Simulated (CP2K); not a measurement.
**C2H3ClNSi (SMILES C[Si](Cl)C#N) at GFN1-xTB**

What is the energy change on altering one bond length of C2H3ClNSi at GFN1-xTB? 

Program for the calculation: CP2K 2026.2.

3 further runs of the same task are left out: 3 set aside as unsound or not needed. Runs told in other sessions of the task aren't counted.

### 1 The molecule

C2H3ClNSi: 8 atoms, total charge 0, spin state doublet. SMILES: `C[Si](Cl)C#N`. The coordinates come from a PBE0-D4/def2-TZVP relaxation.

Bond lengths: C1–Si2 1.857 Å, Si2–Cl3 2.045 Å, Si2–C4 1.842 Å, C4–N5 1.154 Å, C1–H6 1.093 Å, C1–H7 1.091 Å, C1–H8 1.092 Å. Angles: C1–Si2–Cl3 112.0°, C1–Si2–C4 109.8°, Cl3–Si2–C4 107.5°, Si2–C4–N5 174.6°, Si2–C1–H6 109.8°, Si2–C1–H7 110.5°, Si2–C1–H8 109.7°, H6–C1–H7 109.0°, H6–C1–H8 108.9°, H7–C1–H8 109.0°.

### 2 A single-point energy at GFN1-xTB

File calc.inp:

```
&FORCE_EVAL
  METHOD QS
  &DFT
    MULTIPLICITY 2
    UNRESTRICTED_KOHN_SHAM T
    &QS
      METHOD XTB
      EPS_DEFAULT 1.0E-10
      &XTB
        GFN_TYPE 1
        CHECK_ATOMIC_CHARGES F
      &END XTB
    &END QS
    &POISSON
      PERIODIC NONE
      POISSON_SOLVER ANALYTIC
    &END POISSON
    # SCF settings
    &SCF
      SCF_GUESS ATOMIC
      EPS_SCF 1.0E-07
      MAX_SCF 100
      &DIAGONALIZATION
        ALGORITHM STANDARD
      &END DIAGONALIZATION
      &MIXING
        METHOD BROYDEN_MIXING
        ALPHA 0.3
        NBUFFER 8
      &END MIXING
    &END SCF
    &PRINT
      &MOMENTS
        PERIODIC F
        REFERENCE COM
        MAX_MOMENT 1
      &END MOMENTS
      &MO ON
        ENERGIES T
        OCCUPATION_NUMBERS T
        NDIGITS 6
        &EACH
          QS_SCF 0
        &END EACH
        ADD_LAST NUMERIC
      &END MO
      &HIRSHFELD OFF
      &END HIRSHFELD
    &END PRINT
  &END DFT
  # atoms, cell and kinds
  &SUBSYS
    # box in angstrom
    &CELL
      ABC 16.2 14.8 16.5
      PERIODIC NONE
    &END CELL
    &COORD
      C      6.997350     6.951750     9.442750
      Si     8.307050     8.144750     8.885550
      Cl    10.191450     7.403750     9.172950
      C      8.113950     8.485850     7.085750
      N      7.949950     8.794950     5.985850
      H      7.107650     6.005050     8.906950
      H      7.082250     6.764750    10.514150
      H      6.008550     7.364550     9.231550
    &END COORD
  &END SUBSYS
&END FORCE_EVAL
&GLOBAL
  PROJECT_NAME calc
  RUN_TYPE ENERGY
  PRINT_LEVEL MEDIUM
&END GLOBAL
```

Command:

```bash
$ OMP_NUM_THREADS=1 cp2k.psmp -i calc.inp > calc.out 2>&1
```

Output, cut to the lines that bear on the results:

```text
CP2K| version string:                                       CP2K version 2026.2
[...]
 GLOBAL| Method name                                                        CP2K
[...]
 GLOBAL| Run type                                                         ENERGY
[...]
                             - Atoms:                                          8
[...]
                             - Spherical basis functions:                     36
[...]
 Number of electrons:                                                         14
[...]
     1 NoMix/Diag. 0.30E+00    0.0     0.58455831       -14.9796078554 -1.50E+01
[...]
    42 Broy./Diag. 0.30E+00    0.0     0.00000004       -15.0961572421 -5.52E-08
  *** SCF run converged in    42 steps ***
[...]
 TB_DIPOLE| Moment [Debye]         -0.62832807      -0.58249446       2.70944778
 TB_DIPOLE| Derivative [a.u.]       0.00000000       0.00000000       0.00000000
[...]
 ENERGY| Total FORCE_EVAL ( QS ) energy [hartree]            -15.096157242089250
[...]
```

It took 0.86 s on 1 thread of Intel Xeon 6975P-C (Granite Rapids), shared host; peak memory 0.2 GiB.

### 3 The distorted shape, same level

File gas.inp:

```
&FORCE_EVAL
   METHOD QUICKSTEP
   &DFT
      CHARGE 0
      MULTIPLICITY 2
      LSD T
      &QS
         METHOD XTB
         EPS_DEFAULT 1.0E-10
         &XTB
            GFN_TYPE 1
            CHECK_ATOMIC_CHARGES F
         &END XTB
      &END QS
      &POISSON
         PERIODIC NONE
         POISSON_SOLVER ANALYTIC
      &END POISSON
      &SCF
         SCF_GUESS ATOMIC
         EPS_SCF 1.0E-07
         MAX_SCF 100
         &DIAGONALIZATION
            ALGORITHM STANDARD
         &END DIAGONALIZATION
         &MIXING
            METHOD BROYDEN_MIXING
            ALPHA 0.3
            NBUFFER 8
         &END MIXING
      &END SCF
      &PRINT
         &MOMENTS
            PERIODIC F
            REFERENCE COM
            MAX_MOMENT 1
         &END MOMENTS
         &MO ON
            ENERGIES T
            OCCUPATION_NUMBERS T
            NDIGITS 6
            &EACH
               QS_SCF 0
            &END EACH
            ADD_LAST NUMERIC
         &END MO
         &HIRSHFELD OFF
         &END HIRSHFELD
      &END PRINT
   &END DFT
   &SUBSYS
      &CELL
         ABC [angstrom] 16.3 14.8 16.5
         PERIODIC NONE
      &END CELL
      &COORD
         C      7.121490     6.951750     9.442750
         Si     8.431190     8.144750     8.885550
         Cl    10.315590     7.403750     9.172950
         C      8.238090     8.485850     7.085750
         N      8.074091     8.794950     5.985850
         H      7.231791     6.005050     8.906950
         H      7.206390     6.764750    10.514150
         H      5.984410     7.426454     9.199878
      &END COORD
   &END SUBSYS
&END FORCE_EVAL

&GLOBAL
   PROJECT_NAME gas
   RUN_TYPE ENERGY
   PRINT_LEVEL MEDIUM
&END GLOBAL
```

Command:

```bash
$ OMP_NUM_THREADS=1 cp2k.psmp -i gas.inp -o gas.out
```

Output, cut to the lines that bear on the results:

```text
CP2K| version string:                                       CP2K version 2026.2
[...]
 GLOBAL| Method name                                                        CP2K
[...]
 GLOBAL| Run type                                                         ENERGY
[...]
                             - Atoms:                                          8
[...]
                             - Spherical basis functions:                     36
[...]
 Number of electrons:                                                         14
[...]
     1 NoMix/Diag. 0.30E+00    0.0     0.58446078       -14.9688263534 -1.50E+01
[...]
    51 Broy./Diag. 0.30E+00    0.0     0.00000009       -15.0849089111 -3.81E-08
  *** SCF run converged in    51 steps ***
[...]
 TB_DIPOLE| Moment [Debye]         -0.62416337      -0.61002082       2.72676684
 TB_DIPOLE| Derivative [a.u.]       0.00000000       0.00000000       0.00000000
[...]
 ENERGY| Total FORCE_EVAL ( QS ) energy [hartree]            -15.084908911114258
[...]
```

Wall time 0.86 s (1 thread of Intel Xeon 6975P-C (Granite Rapids), shared host); peak memory 0.19 GiB.

### 4 Outcome

Level: GFN1-xTB.

| quantity | value |
| --- | --- |
| first shape: total energy | -15.09616 Eh |
| first shape: dipole moment (from atomic charges alone) | 2.84 D |
| first shape: HOMO energy (highest over α and β) | -9.11 eV |
| first shape: dispersion energy | -8.66 kJ/mol |
| distorted shape: total energy | -15.08491 Eh |
| distorted shape: dipole moment (from atomic charges alone) | 2.86 D |
| distorted shape: HOMO energy (highest over α and β) | -9.10 eV |
| distorted shape: dispersion energy | -8.66 kJ/mol |
| energy change with the C1–H8 bond stretched from 1.092 to 1.256 Å | 0.306 eV |

With the C1–H8 bond stretched from 1.092 to 1.256 Å the energy rises by 0.31 eV (7.1 kcal/mol). The first shape isn't relaxed at this level, so the change isn't measured from a minimum. The dipole (first shape) comes from point charges on the atoms alone, without atomic dipoles, so it is partial. The dipole (distorted shape) comes from point charges on the atoms alone, without atomic dipoles, so it is partial.
